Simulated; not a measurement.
# Hf3B: one candidate structure, part 3 of 4

Aim: relax Hf3B from this start, Ni3Sn (D0_19) type (P6_3/mmc, No. 194), and see where it ends.

DFT PBE, scalar-relativistic, plane waves, PAW.

**4. The relaxation**

Contents of input.yaml:

```yaml
crystal:
  lattice:
    - [5.8724527807, 0.0, 0.0]
    - [-2.9362263904, 5.0856932906, 0.0]
    - [0.0, 0.0, 4.7215725915]
  atoms:
    - { symbol: Hf, position: [0.8264788684, 0.6529577367, 0.25] }
    - { symbol: Hf, position: [0.1735211316, 0.8264788684, 0.75] }
    - { symbol: Hf, position: [0.3470422633, 0.1735211316, 0.25] }
    - { symbol: Hf, position: [0.1735211316, 0.3470422633, 0.75] }
    - { symbol: Hf, position: [0.8264788684, 0.1735211316, 0.25] }
    - { symbol: Hf, position: [0.6529577367, 0.8264788684, 0.75] }
    - { symbol: B, position: [0.3333333333, 0.6666666667, 0.25] }
    - { symbol: B, position: [0.6666666667, 0.3333333333, 0.75] }
basis:
  ecutwfc: 420
kpoints:
  mp_grid: { grid: [9, 9, 8] }
hamiltonian:
  xc: pbe
scf:
  occupations: { method: gaussian, width: 0.1 }
output:
  forces: true
  stress: true
  eigenvalues: true
relax:
  adjacent_minimum: "off"
  f_tol: 0.01
  max_steps: 80
  cell: { stress_tol: 0.05 }
```

Run with:

```console
$ dft run input.yaml --threads 1 --pin off --max-ram 2560MiB --backend cpu --events-out ev --progress --plain --runs-dir out
```

The program printed:

```text
Warning: RAYON_NUM_THREADS=1 ignored (pool sized by the plan → 1); use --threads N
Engine: dft, x86_64-unknown-linux-gnu
Pseudopotentials: kind: paw
Pseudopotential: Hf, paw, valence charge 26, recommended cutoff 420 eV (normal), Hf.paw
Pseudopotential: B, paw, valence charge 3, recommended cutoff 420 eV (normal), B.paw
Functional definition: PBE
  parameter kappa = 0.804
  parameter beta = 0.06672455060314922
  exchange = pbe_x(kappa = kappa, mu = beta*pi^2/3)
  correlation = pbe_c(beta = beta)
Crystal: 8 atoms, lattice volume = 141.012 Å³
Basis set: ecut = 420 eV, 2763 PW (Γ), exchange–correlation on 80×80×64 points (8 copies of the dense FFT grid, shifted against one another)
Bands: 98, of which v1, the nominal top of the filled ones, is band 81 counted from 1 (80 counted from 0)
Symmetry: 24 space group operations
Space group: P63/mmc (ITA 194), of the structure as read, at distance tolerance 5.2e-5 Å
k-points: 60 of 648
Non-local potential: Hf, projectors of the file, l = 0: 3, l = 1: 2, l = 2: 2, l = 3: 3
Non-local potential: B, projectors of the file, l = 0: 2, l = 1: 2, l = 2: 1
PAW form: soft (Blöchl's): semilocal exchange-correlation on the pseudo side does not see the compensation charge
PAW one-centre angular grid: Hf, 590 points (default); XC on 64 Gauss nodes
PAW one-centre angular grid: B, 110 points (default); XC on 64 Gauss nodes
Initial density: superposition of atomic densities (neutral atoms: chi_scale 0, normalization atom), corrected by the library's trained network
Initial wavefunctions: pseudopotential atomic-orbital guess
Functional: x = pbe(κ = 0.804, μ = 0.2195149727645171), c = pbe(β = 0.06672455060314922)
SCF iter   1: F=—  HF=-94637.275848 eV  |F-HF|=—  |Δ(HF+E_count)|=         —  Δρ=5.43e-3  dr2=4.46e-2  ethr=1.77e-3  ⟨swp⟩=4.6  Hψ=16953  notcnv=0  defer=125
preconditioner: auto → Kerker (q_TF=auto, 2.792 Å⁻¹)  [metal: Δε(μ)=0.042 eV  Ē_g=17.011 eV  σ=0.100 eV  W_gap=0.22  n_scr=46 (ndim 8)  ℏωp=38.3 eV  f_vac=0.000  D(μ)=6.06/eV (n_scr^D=46)]
SCF iter   2: F=—  HF=-94637.272822 eV  |F-HF|=—  |Δ(HF+E_count)|=   3.03e-3  Δρ=3.35e-3  dr2=1.96e-2  ethr=2.75e-5  ⟨swp⟩=1.9  Hψ=7250  notcnv=0  defer=136
SCF iter   3: F=—  HF=-94637.270538 eV  |F-HF|=—  |Δ(HF+E_count)|=   2.28e-3  Δρ=4.91e-4  dr2=8.91e-4  ethr=1.21e-5  ⟨swp⟩=2.0  Hψ=6203  notcnv=0  defer=136
SCF iter   4: F=—  HF=-94637.270555 eV  |F-HF|=—  |Δ(HF+E_count)|=   1.65e-5  Δρ=2.77e-4  dr2=1.42e-4  ethr=5.50e-7  ⟨swp⟩=2.0  Hψ=9520  notcnv=0  defer=136
SCF iter   5: F=—  HF=-94637.270325 eV  |F-HF|=—  |Δ(HF+E_count)|=   2.30e-4  Δρ=1.21e-4  dr2=2.59e-5  ethr=8.77e-8  ⟨swp⟩=2.0  Hψ=10161  notcnv=0  defer=136
SCF iter   6: F=—  HF=-94637.270303 eV  |F-HF|=—  |Δ(HF+E_count)|=   2.14e-5  Δρ=2.59e-5  dr2=1.49e-6  ethr=1.60e-8  ⟨swp⟩=2.0  Hψ=6521  notcnv=0  defer=136
SCF iter   7: F=—  HF=-94637.270303 eV  |F-HF|=—  |Δ(HF+E_count)|=   1.65e-7  Δρ=9.80e-6  dr2=1.41e-7  ethr=9.20e-10  ⟨swp⟩=2.3  Hψ=10173  notcnv=0  defer=136
SCF iter   8: F=-94637.270303 eV  HF=-94637.270303 eV  |F-HF|=1.11e-8  |Δ(HF+E_count)|=   4.42e-9  Δρ=2.64e-6  dr2=1.24e-8  ethr=6.17e-11  ⟨swp⟩=10.8  Hψ=27781  notcnv=0
SCF 1 converged in 8 iterations: F = -94637.270303 eV  dr2 = 1.24e-8
relax step   1: F+E_penalty+E_count = -94637.27030303 eV  Δ(F+E_penalty+E_count) = +0.000e0 eV  max|allowed force component| = 1.591e-2 eV/Å  Δτ_max = 0.0000 Å  P = +0.084 GPa  Ω = 141.012 Å³  (8 SCF iters, dr2 threshold 1.00e-7 eV, accepted)
Crystal: 8 atoms, lattice volume = 141.473 Å³
Initial density: handed on by an earlier stage of this run
Initial wavefunctions: those handed on with the density
iter 1 solved again at ethr=8.92e-7 eV; its pass at ethr=3.10e-3 eV (dr2=1.45e-3 eV) is discarded
SCF iter   1: F=—  HF=-94637.269544 eV  |F-HF|=—  |Δ(HF+E_count)|=         —  Δρ=7.24e-4  dr2=1.55e-3  ethr=8.92e-7  ⟨swp⟩=2.4  Hψ=24024  notcnv=0
preconditioner: auto → Kerker (q_TF=auto, 2.791 Å⁻¹)  [metal: Δε(μ)=0.001 eV  Ē_g=17.010 eV  σ=0.100 eV  W_gap=0.01  n_scr=46 (ndim 8)  ℏωp=38.2 eV  f_vac=0.000  D(μ)=6.22/eV (n_scr^D=58)]
SCF iter   2: F=—  HF=-94637.269322 eV  |F-HF|=—  |Δ(HF+E_count)|=   2.22e-4  Δρ=4.44e-4  dr2=6.31e-4  ethr=8.92e-7  ⟨swp⟩=1.5  Hψ=5976  notcnv=0
SCF iter   3: F=—  HF=-94637.269186 eV  |F-HF|=—  |Δ(HF+E_count)|=   1.36e-4  Δρ=9.82e-5  dr2=2.35e-5  ethr=3.90e-7  ⟨swp⟩=2.4  Hψ=9326  notcnv=0
SCF iter   4: F=—  HF=-94637.269123 eV  |F-HF|=—  |Δ(HF+E_count)|=   6.25e-5  Δρ=5.14e-5  dr2=7.07e-6  ethr=1.45e-8  ⟨swp⟩=2.0  Hψ=10756  notcnv=0
SCF iter   5: F=—  HF=-94637.269122 eV  |F-HF|=—  |Δ(HF+E_count)|=   1.32e-6  Δρ=1.97e-5  dr2=9.06e-7  ethr=4.37e-9  ⟨swp⟩=2.0  Hψ=9541  notcnv=0
SCF iter   6: F=-94637.269121 eV  HF=-94637.269121 eV  |F-HF|=4.65e-8  |Δ(HF+E_count)|=   4.39e-7  Δρ=4.23e-6  dr2=4.09e-8  ethr=1.80e-10  ⟨swp⟩=7.2  Hψ=29011  notcnv=0
SCF 2 converged in 6 iterations: F = -94637.269121 eV  dr2 = 4.09e-8
relax step   2: F+E_penalty+E_count = -94637.26912119 eV  Δ(F+E_penalty+E_count) = +1.182e-3 eV  max|allowed force component| = 8.625e-2 eV/Å  Δτ_max = 0.0021 Å  P = -0.332 GPa  Ω = 141.473 Å³  energy of the carried Pulay correction = -1.936e-4 eV  (6 SCF iters, dr2 threshold 2.92e-7 eV, rejected (line search))
Crystal: 8 atoms, lattice volume = 141.093 Å³
iter 1 solved again at ethr=6.14e-7 eV; its pass at ethr=3.10e-3 eV (dr2=9.94e-4 eV) is discarded
SCF iter   1: F=—  HF=-94637.270918 eV  |F-HF|=—  |Δ(HF+E_count)|=         —  Δρ=5.05e-4  dr2=1.01e-3  ethr=6.14e-7  ⟨swp⟩=2.1  Hψ=22953  notcnv=0
preconditioner: auto → Kerker (q_TF=auto, 2.792 Å⁻¹)  [metal: Δε(μ)=0.005 eV  Ē_g=17.008 eV  σ=0.100 eV  W_gap=0.03  n_scr=46 (ndim 8)  ℏωp=38.3 eV  f_vac=0.000  D(μ)=6.15/eV (n_scr^D=58)]
SCF iter   2: F=—  HF=-94637.270786 eV  |F-HF|=—  |Δ(HF+E_count)|=   1.32e-4  Δρ=3.10e-4  dr2=4.28e-4  ethr=6.14e-7  ⟨swp⟩=1.4  Hψ=5954  notcnv=0
SCF iter   3: F=—  HF=-94637.270693 eV  |F-HF|=—  |Δ(HF+E_count)|=   9.29e-5  Δρ=7.59e-5  dr2=1.71e-5  ethr=2.64e-7  ⟨swp⟩=2.9  Hψ=9895  notcnv=0
SCF iter   4: F=—  HF=-94637.270647 eV  |F-HF|=—  |Δ(HF+E_count)|=   4.60e-5  Δρ=4.19e-5  dr2=5.16e-6  ethr=1.06e-8  ⟨swp⟩=2.0  Hψ=10754  notcnv=0
SCF iter   5: F=—  HF=-94637.270648 eV  |F-HF|=—  |Δ(HF+E_count)|=   5.12e-7  Δρ=1.65e-5  dr2=9.17e-7  ethr=3.19e-9  ⟨swp⟩=2.0  Hψ=9666  notcnv=0
SCF iter   6: F=—  HF=-94637.270648 eV  |F-HF|=—  |Δ(HF+E_count)|=   3.38e-7  Δρ=3.77e-6  dr2=2.54e-8  ethr=5.66e-10  ⟨swp⟩=2.0  Hψ=9797  notcnv=0
SCF iter   7: F=—  HF=-94637.270648 eV  |F-HF|=—  |Δ(HF+E_count)|=   1.42e-8  Δρ=9.46e-7  dr2=1.72e-9  ethr=1.57e-11  ⟨swp⟩=2.0  Hψ=10354  notcnv=0
SCF iter   8: F=—  HF=-94637.270648 eV  |F-HF|=—  |Δ(HF+E_count)|=  3.20e-10  Δρ=2.34e-7  dr2=8.07e-11  ethr=1.06e-12  ⟨swp⟩=2.1  Hψ=10727  notcnv=0
SCF iter   9: F=-94637.270648 eV  HF=-94637.270648 eV  |F-HF|=2.91e-11  |Δ(HF+E_count)|=    0.00e0  Δρ=7.18e-8  dr2=5.45e-12  ethr=1.00e-12  ⟨swp⟩=5.6  Hψ=24541  notcnv=0
SCF 3 converged in 9 iterations: F = -94637.270648 eV  dr2 = 5.45e-12
relax step   3: F+E_penalty+E_count = -94637.27064757 eV  Δ(F+E_penalty+E_count) = -3.445e-4 eV  max|allowed force component| = 2.321e-3 eV/Å  Δτ_max = 0.0004 Å  P = +0.013 GPa  Ω = 141.093 Å³  energy of the carried Pulay correction = -3.414e-5 eV  (9 SCF iters, accepted)
Initial wavefunctions: pseudopotential atomic-orbital guess (no wavefunctions were taken with the density)
iter 1 solved again at ethr=2.41e-9 eV; its pass at ethr=3.10e-3 eV (dr2=3.90e-6 eV) is discarded
SCF iter   1: F=—  HF=-94637.270725 eV  |F-HF|=—  |Δ(HF+E_count)|=         —  Δρ=3.08e-6  dr2=1.50e-9  ethr=2.41e-9  ⟨swp⟩=4.8  Hψ=40874  notcnv=0
preconditioner: auto → Kerker (q_TF=auto, 2.792 Å⁻¹)  [metal: Δε(μ)=0.004 eV  Ē_g=17.010 eV  σ=0.100 eV  W_gap=0.03  n_scr=46 (ndim 8)  ℏωp=38.3 eV  f_vac=0.000  D(μ)=6.15/eV (n_scr^D=58)]
SCF iter   2: F=—  HF=-94637.270704 eV  |F-HF|=—  |Δ(HF+E_count)|=   2.10e-5  Δρ=1.67e-6  dr2=7.22e-10  ethr=1.00e-12  ⟨swp⟩=4.2  Hψ=16268  notcnv=0
SCF iter   3: F=—  HF=-94637.270704 eV  |F-HF|=—  |Δ(HF+E_count)|=   2.05e-9  Δρ=9.21e-7  dr2=1.67e-10  ethr=1.00e-12  ⟨swp⟩=2.0  Hψ=8817  notcnv=0
SCF iter   4: F=-94637.270704 eV  HF=-94637.270704 eV  |F-HF|=1.75e-10  |Δ(HF+E_count)|=  9.17e-10  Δρ=2.93e-7  dr2=1.94e-11  ethr=1.00e-12  ⟨swp⟩=6.8  Hψ=25851  notcnv=0
SCF 4 converged in 4 iterations: F = -94637.270704 eV  dr2 = 1.94e-11
relax step   4: F+E_penalty+E_count = -94637.27070437 eV  Δ(F+E_penalty+E_count) = -5.681e-5 eV  max|allowed force component| = 2.321e-3 eV/Å  Δτ_max = 0.0000 Å  P = +0.013 GPa  Ω = 141.093 Å³  stress off target by 2.13e-2 GPa  SCF on the basis re-selected at this cell (its energy is not comparable with the rows above)  (4 SCF iters)
basis re-selected at this cell: Δ(F+E_penalty+E_count) = -5.681e-5 eV, ΔP = -0.000 GPa vs the last step (what re-selecting the basis moved, of the pressure what is left beyond the Pulay correction that the steps carried, after the strain that the cell walked since its last selection, with what the two solves' SCF thresholds leave and, on support functions, any second-order correction that the steps lacked; it is no measure of the basis error at this ecutwfc). This SCF's stress stands 2.13e-2 GPa from its target on what of the cell is left free (relax.cell.stress_tol is 5.00e-2 GPa) and its largest allowed force component is 2.32e-3 eV/Å (relax.f_tol is 1.00e-2 eV/Å): within both
SCF converged after 4 iterations
Free energy (F): -94637.270704 eV
Harris-Foulkes:  -94637.270704 eV  (|F-HF|=1.75e-10)
Internal energy: -94637.239937 eV  (E = F + TS)
E sigma→0 (E₀):  -94637.255321 eV
Entropy (-TS):   -0.030767 eV (-3.846 meV/atom)
Fermi energy:    19.764042 eV
--- Per-component energies (eV) ---
  E_band       = 336.735051
  E_kinetic    = 2648.288127
  E_local      = -31879.343603  (includes V_loc(G=0)·N_el)
  E_nonlocal   = -7441.814747
  E_hartree    = 15084.253555
  E_xc         = -1867.200290
  E_vxc        = -1677.094675  (∫ρ·V_xc dr)
  E_paw        = -41727.397725  (= ΣΔE_a)
  E_vpaw       = 8518.193434  (= ΣTr[D̂ρ^β])
  E_aug_tail   = -0.000012  (compensation charges beyond the density's cutoff)
  E_ewald      = -29454.025243
  E_smearing   = -0.030767  (= −TS)
  E_closure    = -0.000000  (closes the sum)
  Σ components = -94637.270704   (vs F -94637.270704, Δ=0.00e0)
--- Forces (eV/Å), atoms counted from 1 ---
  atom   1  Hf    -0.00000000     0.00232062     0.00000000
  atom   2  Hf    -0.00200971     0.00116031     0.00000000
  atom   3  Hf    -0.00200971    -0.00116031     0.00000000
  atom   4  Hf     0.00000000    -0.00232062     0.00000000
  atom   5  Hf     0.00200971    -0.00116031     0.00000000
  atom   6  Hf     0.00200971     0.00116031     0.00000000
  atom   7  B     -0.00000000     0.00000000     0.00000000
  atom   8  B      0.00000000     0.00000000     0.00000000
  max |Σ_I F_I| component: 2.10e-18 eV/Å
--- Stress (GPa, compression-positive) ---
        0.009270       0.000000       0.000000
        0.000000       0.009270       0.000000
        0.000000       0.000000       0.021322
  P = ⅓ Tr σ = 0.0133 GPa (0.133 kbar)
--- Band table (eV; the first three rows and the last of 60) ---
  k-point 0: bands = ["-41.7887", "-41.6862", "-41.6699", "-41.6699", "-41.6202", "-41.6202", "-11.2189", "-11.0332", "-10.9554", "-10.7932", "-10.7932", "-10.7009", "-10.7009", "-10.6192", "-10.6192", "-10.3295", "-10.1502", "-10.1502", "-10.0396", "-9.9597", "-9.8914", "-9.8914", "-9.8753", "-9.8753", "8.2761", "8.2761", "8.2811", "8.2819", "8.2832", "8.2924", "8.2924", "8.2932", "8.2953", "8.2981", "8.3005", "8.3005", "8.3086", "8.3086", "8.3162", "8.3162", "8.3191", "8.3191", "8.3288", "8.3394", "8.3405", "8.3405", "8.3439", "8.3439", "8.3453", "8.3546", "8.3584", "8.3741", "8.3741", "8.3757", "8.3757", "8.3763", "8.3763", "8.3879", "8.3879", "8.3896", "8.3896", "8.3903", "8.4034", "8.4034", "8.4119", "8.4344", "10.9874", "13.1116", "16.1667", "16.2190", "16.6776", "16.6776", "16.8338", "17.5484", "17.5484", "17.9416", "17.9416", "18.2750", "18.7408", "18.7408", "19.6194", "19.9727", "20.6521", "20.6521", "20.9411", "20.9411", "21.0508", "22.9459", "22.9459", "22.9718", "23.5239", "24.0332", "24.0332", "24.8374", "24.8374", "24.9553", "24.9841", "24.9841"]
  k-point 1: bands = ["-41.7848", "-41.6902", "-41.6680", "-41.6680", "-41.6221", "-41.6221", "-11.2145", "-11.0630", "-10.9000", "-10.8524", "-10.8524", "-10.7319", "-10.7319", "-10.5359", "-10.5359", "-10.3159", "-10.1399", "-10.1399", "-10.0743", "-9.9742", "-9.8924", "-9.8924", "-9.8753", "-9.8753", "8.2771", "8.2771", "8.2784", "8.2819", "8.2877", "8.2909", "8.2909", "8.2947", "8.2957", "8.2994", "8.2998", "8.2998", "8.3090", "8.3090", "8.3159", "8.3159", "8.3229", "8.3229", "8.3282", "8.3377", "8.3383", "8.3383", "8.3418", "8.3418", "8.3439", "8.3468", "8.3654", "8.3725", "8.3725", "8.3740", "8.3740", "8.3794", "8.3794", "8.3883", "8.3883", "8.3899", "8.3910", "8.3910", "8.4030", "8.4030", "8.4123", "8.4328", "11.1238", "13.0638", "15.9190", "16.4632", "16.6262", "16.7596", "16.7596", "17.4938", "17.4938", "18.0270", "18.0270", "18.3966", "18.6383", "18.6383", "19.5523", "20.1687", "20.6260", "20.6260", "20.9971", "20.9971", "21.2042", "22.8986", "23.1523", "23.1523", "23.4313", "23.7806", "23.7806", "24.3717", "24.3717", "24.5352", "24.6707", "24.6707"]
  k-point 2: bands = ["-41.7738", "-41.7013", "-41.6626", "-41.6626", "-41.6275", "-41.6275", "-11.2020", "-11.1003", "-10.9225", "-10.9225", "-10.8045", "-10.8045", "-10.7889", "-10.3981", "-10.3981", "-10.2769", "-10.1719", "-10.1243", "-10.1243", "-10.0154", "-9.8946", "-9.8946", "-9.8777", "-9.8777", "8.2762", "8.2802", "8.2802", "8.2835", "8.2888", "8.2888", "8.2933", "8.2936", "8.2987", "8.2987", "8.3015", "8.3033", "8.3072", "8.3072", "8.3153", "8.3153", "8.3267", "8.3279", "8.3279", "8.3335", "8.3366", "8.3366", "8.3369", "8.3383", "8.3383", "8.3394", "8.3702", "8.3702", "8.3728", "8.3728", "8.3729", "8.3821", "8.3821", "8.3887", "8.3892", "8.3892", "8.3935", "8.3935", "8.4016", "8.4016", "8.4136", "8.4289", "11.5066", "12.9638", "15.4283", "16.0654", "16.9647", "16.9647", "17.1250", "17.3785", "17.3785", "18.2603", "18.2603", "18.4730", "18.4730", "18.6429", "19.4395", "20.4324", "20.4924", "20.4924", "20.9412", "20.9412", "21.6582", "22.6883", "23.1213", "23.3083", "23.3083", "23.5397", "23.5397", "24.0278", "24.0391", "24.0391", "24.3683", "24.3683"]
  k-point 59: bands = ["-41.7130", "-41.7130", "-41.6700", "-41.6700", "-41.6451", "-41.6451", "-10.8930", "-10.8930", "-10.8578", "-10.8578", "-10.7172", "-10.7172", "-10.5622", "-10.5622", "-10.4664", "-10.4664", "-10.2934", "-10.2934", "-10.1048", "-10.1048", "-10.0196", "-10.0196", "-9.9470", "-9.9470", "8.2841", "8.2841", "8.2914", "8.2914", "8.2986", "8.2986", "8.3060", "8.3060", "8.3103", "8.3103", "8.3143", "8.3143", "8.3167", "8.3167", "8.3196", "8.3196", "8.3219", "8.3219", "8.3388", "8.3388", "8.3399", "8.3399", "8.3416", "8.3416", "8.3500", "8.3500", "8.3504", "8.3504", "8.3512", "8.3512", "8.3654", "8.3654", "8.3709", "8.3709", "8.3718", "8.3718", "8.3776", "8.3776", "8.3927", "8.3927", "8.3965", "8.3965", "13.3301", "13.3301", "15.2958", "15.2958", "16.3181", "16.3181", "17.5742", "17.5742", "17.8832", "17.8832", "19.0003", "19.0003", "19.2715", "19.2715", "19.5644", "19.5644", "20.8460", "20.8460", "21.3674", "21.3674", "21.3936", "21.3936", "22.3684", "22.3684", "22.6317", "22.6317", "23.6495", "23.6495", "24.2942", "24.2942", "24.6195", "24.6195"]
--- Relaxed structure (3 steps of the walk, 2 accepted, 1 SCFs on fresh bases) ---
  F+E_penalty+E_count = -94637.27070437 eV   max|allowed force component| = 2.321e-3 eV/Å   (the final SCF, on the basis selected at the relaxed cell)
  cell:  # Å, volume = 141.0933 Å³
    - [5.867412256805983, 2.8842587013311577e-11, 0.0]
    - [-2.933706128427971, 5.081328068855745, 0.0]
    - [0.0, 0.0, 4.732411542514621]
  atoms:
    - { symbol: Hf, position: [0.8265153737259916, 0.6530307474519834, 0.25] }
    - { symbol: Hf, position: [0.1734846262740083, 0.8265153737259916, 0.7500000000000001] }
    - { symbol: Hf, position: [0.3469692525480167, 0.17348462627400837, 0.25] }
    - { symbol: Hf, position: [0.17348462627400837, 0.3469692525480167, 0.7500000000000001] }
    - { symbol: Hf, position: [0.8265153737259915, 0.17348462627400835, 0.25] }
    - { symbol: Hf, position: [0.6530307474519834, 0.8265153737259916, 0.7500000000000001] }
    - { symbol: B, position: [0.33333333333333337, 0.6666666666666669, 0.25] }
    - { symbol: B, position: [0.6666666666666669, 0.33333333333333326, 0.7500000000000001] }
```

It took 6 min on 1 thread of an x86-64 CPU, shared host; peak memory 0.85 GiB.

Relaxation path:

| step | E - E(step 1) (eV/cell) | largest force component (eV/Å) | pressure (GPa) | volume (Å³) |
| --- | --- | --- | --- | --- |
| 1 | 0.0000 | 0.0159 | 0.08 | 141.01 |
| 2 | 0.0012 | 0.0863 | -0.33 | 141.47 |
| 3 | -0.0003 | 0.0023 | 0.01 | 141.09 |
| 4 | -0.0004 | 0.0023 | 0.01 | 141.09 |

Step 1 is the start. Step 4 repeats the geometry before it on a plane-wave basis chosen anew for that cell, so its energy need not be comparable with the rows above. Step 2 was tried and not accepted.

|  | before | after | change |
| --- | --- | --- | --- |
| a (Å) | 5.872 | 5.867 | -0.1 % |
| b (Å) | 5.872 | 5.867 | -0.1 % |
| c (Å) | 4.722 | 4.732 | +0.2 % |
| volume (Å³/atom) | 17.63 | 17.64 | +0.1 % |
| shortest distance (Å) | 2.815 | 2.814 | -0.1 % |
| space group (0.01 Å) | P6_3/mmc | P6_3/mmc | same |

Forces and stress were held to the start's 24 operations: a distortion of lower symmetry was not tested.

(Continued in part 4 of 4.)
